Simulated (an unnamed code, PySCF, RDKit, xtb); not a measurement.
# LiAlGeNH7: a search for the lowest isomer, part 2 of 3

Task: start from the formula LiAlGeNH7, draw up candidate structures, narrow them down in stages, and characterise the one that lies lowest at 298.15 K.

xtb, the unnamed code and PySCF; isolated molecules. The steps go on from the part before.

## (8) Harmonic analysis of the finalists

The lowest few in one piece go on as finalists. Harmonic vibrations at PBE0-D3(BJ)/def2-SVP test each finalist and give the zero-point energy and the thermal terms. The first, c686ar:

Input file input.yaml:

```yaml
basis:
  gaussian:
    orbitals: def2-SVP
crystal:
  periodic: [false, false, false]
  atoms:
    - {symbol: Al, position_ang: [-0.584211, 0.355042, 0.500771]}
    - {symbol: Ge, position_ang: [1.376081, 0.910065, -0.903146]}
    - {symbol: Li, position_ang: [-2.417787, -0.164232, 1.785497]}
    - {symbol: "N", position_ang: [-2.215992, -0.416070, -0.147546]}
    - {symbol: H, position_ang: [-2.750408, 0.142791, -0.812646]}
    - {symbol: H, position_ang: [-2.148035, -1.347793, -0.556845]}
    - {symbol: H, position_ang: [-1.370848, 1.533636, 1.365755]}
    - {symbol: H, position_ang: [-0.454667, -0.727490, 1.752137]}
    - {symbol: H, position_ang: [1.729659, 2.416224, -0.900619]}
    - {symbol: H, position_ang: [2.668800, 0.174139, -0.477955]}
    - {symbol: H, position_ang: [1.160291, 0.539098, -2.391866]}
hamiltonian:
  xc: pbe0
  dispersion: d3bj
scf:
  lower_state_search: "off"
phonons: {}
```

The run is started by

```sh
$ dft run input.yaml --threads 2 --pin off --max-ram 4350MiB --events-out events.jsonl --progress --plain --runs-dir runs
```

What it wrote (excerpt; [...] marks lines left out):

```text
Warning: RAYON_NUM_THREADS=2 ignored (pool sized by the plan → 2); use --threads N
Functional definition: PBE0
  name "PBE0"
[...]
1199 factors; integrals over basis functions are off by at most 4.9e-4 eV
[...]
mean field -64902.67083902 eV, -2385.1291607238 hartree, gradient 9.0e-6 eV, S^2 0.000000; 0 other end points of the search recorded, 0 dependent functions left out
[...]
reference -64902.67088713 eV, -2385.1291624916 hartree; 31, 31 occupied and 77, 77 virtual orbitals, 1199 factors
[...]
WARN: phonons: modes at or below zero, which the zero-point energy, F, S and C_V leave out: 1, the lowest at -62.45 cm⁻¹. A minimum has none, and a first-order saddle one
[...]
Atom 9 at     2.668800     0.174139    -0.477955 Å, force    -0.001531     0.000281     0.000192 eV/Å
Atom 10 at     1.160291     0.539098    -2.391866 Å, force     0.000031    -0.000421    -0.000809 eV/Å
Dipole moment:    -1.052263    -0.357700     0.392641 e Å
Vibrations: -62.45 50.57 112.32 254.83 335.67 390.36 428.94 429.70 516.10 540.88 654.23 684.80 703.93 784.88 818.87 841.01 866.75 895.91 896.78 1562.13 1636.64 1701.51 2106.00 2116.13 2117.74 3543.78 3622.21 cm⁻¹, zero-point energy 1.773759 eV
Checks for a lower state left out: stability, starts, cluster_reference, orbital_swaps, neighbouring_geometries, increment
```

Wall time 2.3 min (2 threads of Arm Neoverse V1, shared host).

## (9) c686ar is a saddle point: moving off it

The lowest mode of c686ar is imaginary, 62i cm⁻¹. The structure is pushed 0.25 Å along it and relaxed again.

Input file input.yaml:

```yaml
crystal:
  periodic: [false, false, false]
  atoms:
    - {symbol: Al, position_ang: [-0.582872, 0.353565, 0.495966]}
    - {symbol: Ge, position_ang: [1.373800, 0.906398, -0.898925]}
    - {symbol: Li, position_ang: [-2.421260, -0.195325, 1.783839]}
    - {symbol: "N", position_ang: [-2.222169, -0.386043, -0.152313]}
    - {symbol: H, position_ang: [-2.765409, 0.194440, -0.798767]}
    - {symbol: H, position_ang: [-2.176712, -1.311383, -0.596790]}
    - {symbol: H, position_ang: [-1.336309, 1.505292, 1.405786]}
    - {symbol: H, position_ang: [-0.458498, -0.773008, 1.721019]}
    - {symbol: H, position_ang: [1.582489, 2.455083, -1.087725]}
    - {symbol: H, position_ang: [2.729026, 0.365922, -0.327167]}
    - {symbol: H, position_ang: [1.268362, 0.320327, -2.360894]}
basis:
  gaussian: {orbitals: def2-SVP}
hamiltonian: {xc: {name: PBE0}, dispersion: d3bj}
scf: {lower_state_search: off}
relax: {f_tol: 0.003}
```

The run is started by

```sh
$ dft run input.yaml --threads 2 --pin off --max-ram 4350MiB --events-out events.jsonl --progress --plain --runs-dir runs
```

What it wrote (excerpt; [...] marks lines left out):

```text
Warning: RAYON_NUM_THREADS=2 ignored (pool sized by the plan → 2); use --threads N
[...]
[... 2 set-up lines as earlier in the session ...]
[...]
1201 factors; integrals over basis functions are off by at most 4.9e-4 eV
[...]
mean field -64902.65289061 eV, -2385.1285011318 hartree, gradient 9.0e-6 eV, S^2 0.000000; 0 other end points of the search recorded, 0 dependent functions left out
[...]
Atom 7 at    -0.484853    -1.120664     1.454534 Å, force     0.000141     0.000117     0.000157 eV/Å
Atom 8 at     1.134243     2.164733    -1.723095 Å, force    -0.000891    -0.000101     0.000631 eV/Å
Atom 9 at     2.672423     1.140725    -0.087604 Å, force    -0.000926    -0.000055     0.000798 eV/Å
Atom 10 at     1.761733    -0.207339    -1.942882 Å, force    -0.001323    -0.000465     0.000707 eV/Å
Dipole moment:    -1.071717    -0.319855     0.390723 e Å
Checks for a lower state left out: stability, starts, cluster_reference, orbital_swaps, neighbouring_geometries, increment
```

Run time: 61 s. Hardware: 2 threads of Arm Neoverse V1, shared host.

The energy changes by -0.39 kcal/mol.

## (10) Thermal terms of the finalists

At 298.15 K and 1 atm, ideal gas, rigid rotor and harmonic oscillator:

| label | SMILES | spin | point group | lowest mode (cm⁻¹) | zero-point (kcal/mol) | G − E (kcal/mol) |
| --- | --- | --- | --- | --- | --- | --- |
| c686ar | [GeH3][Al]12[H][Li]([H]1)[NH2]2 ‡ | singlet | Cs | 46 | 40.9 | 20.1 |
| c270a | [GeH3][NH]1[Li][H][AlH2]1 ‡ | singlet | C1 | 102 | 39.3 | 18.9 |
| c270ar | [GeH3][NH]1[Li]2[H][AlH]1[H]2 ‡ | singlet | C1 | 45 | 39.0 | 18.2 |

Chiral structures get −RT ln 2 for their mirror image.

‡ marks the bonded skeleton alone, with all bonds drawn single: no Lewis structure was assigned that passes a check against the bond lengths.

## (11) Energies at the top level

Single points at CCSD(T)/def2-SVP + MP2/def2-TZVPP - MP2/def2-SVP on the refined geometries decide the order.

c686ar, CCSD(T)/def2-SVP:

Input file input.yaml:

```yaml
crystal:
  periodic: [false, false, false]
  atoms:
    - {symbol: Al, position_ang: [-0.544160, 0.235781, 0.500052]}
    - {symbol: Ge, position_ang: [1.384490, 0.875671, -0.902266]}
    - {symbol: Li, position_ang: [-2.352995, -0.362587, 1.785601]}
    - {symbol: "N", position_ang: [-2.297367, -0.166368, -0.163552]}
    - {symbol: H, position_ang: [-2.791858, 0.591945, -0.633342]}
    - {symbol: H, position_ang: [-2.376845, -0.975715, -0.779087]}
    - {symbol: H, position_ang: [-1.114363, 1.259086, 1.675671]}
    - {symbol: H, position_ang: [-0.484853, -1.120664, 1.454534]}
    - {symbol: H, position_ang: [1.134243, 2.164733, -1.723095]}
    - {symbol: H, position_ang: [2.672423, 1.140725, -0.087604]}
    - {symbol: H, position_ang: [1.761733, -0.207339, -1.942882]}
basis:
  gaussian:
    orbitals: def2-SVP
total_charge: 0
correlation:
  method: ccsd_t
  frozen_orbitals: {H: 0, Al: 5, Li: 0, "N": 1, Ge: 9}
```

The run is started by

```sh
$ dft run input.yaml --threads 2 --pin off --max-ram 4350MiB --events-out events.jsonl --progress --plain --runs-dir runs
```

What it wrote (excerpt; [...] marks lines left out):

```text
Warning: RAYON_NUM_THREADS=2 ignored (pool sized by the plan → 2); use --threads N
Functional definition: HF
  name "HF"
[...]
1108 factors; integrals over basis functions are off by at most 1.3e-3 eV
[...]
mean field -64842.96536738 eV, -2382.9350251107 hartree, gradient 4.3e-6 eV, S^2 0.000000; 0 other end points of the search recorded, 0 dependent functions left out
15 core orbitals not correlated: weight in the atoms' cores, before any rotation towards them, 1.000 or more for the frozen orbitals, at most 0.000 for the correlated occupied ones
reference -64842.96536738 eV, -2382.9350251107 hartree; 16, 16 occupied and 77, 77 virtual orbitals, 1108 factors
second order -13.83118025 eV of doubles, -0.00000000 eV of singles
cycle   1  -14.36792241 eV  change   -5.4e-1 eV  update   9.4e-2
[...]
cycle   9  -14.94304759 eV  change   -4.1e-6 eV  update   1.5e-5
perturbative correction -0.38204642 eV, -0.0140399469 hartree
Total energy: -64858.29046139 eV, -2383.4982119278 hartree
```

It took 9.3 s on 2 threads of Arm Neoverse V1, shared host.

## (12) c686ar at MP2/def2-TZVPP

Edit input.yaml of step 11 so:

```diff
@@ -6,3 +6,3 @@
     - {symbol: Li, position_ang: [-2.352995, -0.362587, 1.785601]}
-    - {symbol: "N", position_ang: [-2.297367, -0.166368, -0.163552]}
+    - {symbol: N, position_ang: [-2.297367, -0.166368, -0.163552]}
     - {symbol: H, position_ang: [-2.791858, 0.591945, -0.633342]}
@@ -15,7 +15,4 @@
 basis:
-  gaussian:
-    orbitals: def2-SVP
+  gaussian: {orbitals: def2-TZVPP}
 total_charge: 0
-correlation:
-  method: ccsd_t
-  frozen_orbitals: {H: 0, Al: 5, Li: 0, "N": 1, Ge: 9}
+correlation: {method: mp2, frozen_orbitals: {H: 0, Al: 5, Li: 0, "N": 1, Ge: 9}}
```

The run is started by

```sh
$ dft run input.yaml --threads 2 --pin off --max-ram 4350MiB --events-out events.jsonl --progress --plain --runs-dir runs
```

What it wrote (excerpt; [...] marks lines left out):

```text
Warning: RAYON_NUM_THREADS=2 ignored (pool sized by the plan → 2); use --threads N
[... 2 set-up lines as earlier in the session ...]
[...]
1436 factors; integrals over basis functions are off by at most 7.9e-4 eV
[...]
mean field -64854.43132207 eV, -2383.3563911737 hartree, gradient 1.9e-6 eV, S^2 0.000000; 0 other end points of the search recorded, 0 dependent functions left out
15 core orbitals not correlated: weight in the atoms' cores, before any rotation towards them, 1.000 or more for the frozen orbitals, at most 0.000 for the correlated occupied ones
reference -64854.43132207 eV, -2383.3563911737 hartree; 16, 16 occupied and 207, 207 virtual orbitals, 1436 factors
second order -17.23427803 eV of doubles, -0.00000000 eV of singles
Total energy: -64871.66560010 eV, -2383.9897392093 hartree
```

Wall time 5.4 s (2 threads of Arm Neoverse V1, shared host); peak memory 0.55 GiB.

## (13) c270a at CCSD(T)/def2-SVP

Input file input.yaml:

```yaml
crystal:
  periodic: [false, false, false]
  atoms:
    - {symbol: Al, position_ang: [-1.272339, -0.568616, 0.308276]}
    - {symbol: Ge, position_ang: [0.395627, 2.193477, 0.686512]}
    - {symbol: Li, position_ang: [-1.514784, 0.985126, -1.649546]}
    - {symbol: "N", position_ang: [-0.065858, 0.777158, -0.420767]}
    - {symbol: H, position_ang: [0.791965, 0.348909, -0.775736]}
    - {symbol: H, position_ang: [-0.681890, -2.038363, 0.062274]}
    - {symbol: H, position_ang: [-1.783598, -0.109517, 1.758206]}
    - {symbol: H, position_ang: [-2.479007, -0.232805, -0.848156]}
    - {symbol: H, position_ang: [-0.891973, 3.010753, 0.915219]}
    - {symbol: H, position_ang: [0.967596, 1.733376, 2.041868]}
    - {symbol: H, position_ang: [1.438347, 3.080398, -0.031825]}
basis:
  gaussian:
    orbitals: def2-SVP
correlation:
  method: ccsd_t
  frozen_orbitals: {H: 0, Al: 5, Li: 0, "N": 1, Ge: 9}
```

The run is started by

```sh
$ dft run input.yaml --threads 2 --pin off --max-ram 4350MiB --events-out events.jsonl --progress --plain --runs-dir runs
```

What it wrote (excerpt; [...] marks lines left out):

```text
Warning: RAYON_NUM_THREADS=2 ignored (pool sized by the plan → 2); use --threads N
[... 2 set-up lines as earlier in the session ...]
[...]
1105 factors; integrals over basis functions are off by at most 1.3e-3 eV
[...]
mean field -64842.91554131 eV, -2382.9331940365 hartree, gradient 4.5e-6 eV, S^2 0.000000; 0 other end points of the search recorded, 0 dependent functions left out
15 core orbitals not correlated: weight in the atoms' cores, before any rotation towards them, 1.000 or more for the frozen orbitals, at most 0.000 for the correlated occupied ones
reference -64842.91554131 eV, -2382.9331940365 hartree; 16, 16 occupied and 77, 77 virtual orbitals, 1105 factors
second order -13.79352024 eV of doubles, -0.00000000 eV of singles
cycle   1  -14.25364690 eV  change   -4.6e-1 eV  update   9.6e-2
[...]
cycle   9  -14.85961128 eV  change   -1.5e-6 eV  update   1.7e-5
perturbative correction -0.38599567 eV, -0.0141850793 hartree
Total energy: -64858.16114827 eV, -2383.4934597582 hartree
```

It took 9.3 s on 2 threads of Arm Neoverse V1, shared host.

## (14) Putting it together

Energies in kcal/mol from c686ar; G adds the thermal terms to the CCSD(T)/def2-SVP + MP2/def2-TZVPP - MP2/def2-SVP energy. The columns left of the relaxed level are at the tight-binding geometries, except for labels with r, relaxed at the screening level.

| label | SMILES | spin | r2SCAN-D4/def2-SVP | PBE0-D3(BJ)/def2-SVP | HF/def2-SVP | MP2/def2-SVP | CCSD(T)/def2-SVP + MP2/def2-TZVPP - MP2/def2-SVP | G | share at equilibrium | T1 |
| --- | --- | --- | --- | --- | --- | --- | --- | --- | --- | --- |
| c686ar | [GeH3][Al]12[H][Li]([H]1)[NH2]2 ‡ | singlet | 0.0 | 0.0 | 0.0 | 0.0 | 0.0 | 0.0 | 99.7 % | 0.010 |
| c270a | [GeH3][NH]1[Li][H][AlH2]1 ‡ | singlet | 16.5 | 7.4 | 1.1 | 2.0 | 4.7 | 3.5 | 0.3 % | 0.010 |
| c270ar | [GeH3][NH]1[Li]2[H][AlH]1[H]2 ‡ | singlet | 9.3 | 10.6 | 6.0 | 6.1 | 7.9 | 6.1 | < 0.1 % | 0.010 |

‡ marks the bonded skeleton alone, with all bonds drawn single: no Lewis structure was assigned that passes a check against the bond lengths.

Lowest found: c686ar, `[GeH3][Al]12[H][Li]([H]1)[NH2]2` ‡, a singlet of point group Cs. Bond lengths: Al1–Ge2 2.469 Å, Al1–N4 1.917 Å, Li3–N4 1.960 Å, N4–H5 1.020 Å, N4–H6 1.020 Å, Al1–H7 1.660 Å, Al1–H8 1.660 Å, Ge2–H9 1.549 Å, Ge2–H10 1.547 Å, Ge2–H11 1.549 Å. Some angles: Ge2–Al1–N4 124.9°, Al1–N4–Li3 72.7°, Al1–Ge2–H9 113.0°, Al1–Ge2–H10 113.3°, Al1–Ge2–H11 113.0°, Ge2–Al1–H7 120.7°, Ge2–Al1–H8 120.7°.

```xyz
11

Al   -0.5442    0.2358    0.5001
Ge    1.3845    0.8757   -0.9023
Li   -2.3530   -0.3626    1.7856
N    -2.2974   -0.1664   -0.1636
H    -2.7919    0.5919   -0.6333
H    -2.3768   -0.9757   -0.7791
H    -1.1144    1.2591    1.6757
H    -0.4849   -1.1207    1.4545
H     1.1342    2.1647   -1.7231
H     2.6724    1.1407   -0.0876
H     1.7617   -0.2073   -1.9429
```

‡ marks the bonded skeleton alone, with all bonds drawn single: no Lewis structure was assigned that passes a check against the bond lengths.

## (15) Density, orbitals and dipole (PBE0/def2-TZVPD)

Input file input.yaml:

```yaml
basis:
  gaussian: {orbitals: def2-TZVPD}
crystal:
  periodic: [false, false, false]
  atoms:
    - {symbol: Al, position_ang: [-0.544160, 0.235781, 0.500052]}
    - {symbol: Ge, position_ang: [1.384490, 0.875671, -0.902266]}
    - {symbol: Li, position_ang: [-2.352995, -0.362587, 1.785601]}
    - {symbol: N, position_ang: [-2.297367, -0.166368, -0.163552]}
    - {symbol: H, position_ang: [-2.791858, 0.591945, -0.633342]}
    - {symbol: H, position_ang: [-2.376845, -0.975715, -0.779087]}
    - {symbol: H, position_ang: [-1.114363, 1.259086, 1.675671]}
    - {symbol: H, position_ang: [-0.484853, -1.120664, 1.454534]}
    - {symbol: H, position_ang: [1.134243, 2.164733, -1.723095]}
    - {symbol: H, position_ang: [2.672423, 1.140725, -0.087604]}
    - {symbol: H, position_ang: [1.761733, -0.207339, -1.942882]}
hamiltonian: {xc: pbe0}
output: {forces: true, orbitals: {seedname: orbitals}}
```

The run is started by

```sh
$ dft run input.yaml --threads 2 --pin off --max-ram 4350MiB --events-out events.jsonl --progress --plain --runs-dir runs
```

What it wrote (excerpt; [...] marks lines left out):

```text
Warning: RAYON_NUM_THREADS=2 ignored (pool sized by the plan → 2); use --threads N
[... 2 set-up lines as earlier in the session ...]
[...]
1421 factors; their error is unknown
[...]
mean field -64914.08496440 eV, -2385.5486220944 hartree, gradient 1.7e-5 eV, S^2 0.000000; 0 other end points of the search recorded, 0 dependent functions left out
[...]
reference -64914.08501841 eV, -2385.5486240794 hartree; 31, 31 occupied and 183, 183 virtual orbitals, 1421 factors
[...]
Atom 6 at    -1.114363     1.259086     1.675671 Å, force     0.010523    -0.018320    -0.022320 eV/Å
Atom 7 at    -0.484853    -1.120664     1.454534 Å, force    -0.001251     0.024585    -0.018230 eV/Å
Atom 8 at     1.134243     2.164733    -1.723095 Å, force     0.010850    -0.029071     0.016874 eV/Å
Atom 9 at     2.672423     1.140725    -0.087604 Å, force    -0.022155    -0.003622    -0.021418 eV/Å
Atom 10 at     1.761733    -0.207339    -1.942882 Å, force    -0.004602     0.027276     0.022239 eV/Å
Dipole moment:    -1.038745    -0.313692     0.418294 e Å
```

Run time: 8.7 s. Hardware: 2 threads of Arm Neoverse V1, shared host; peak memory 0.62 GiB.

[end of part 2 of 3]
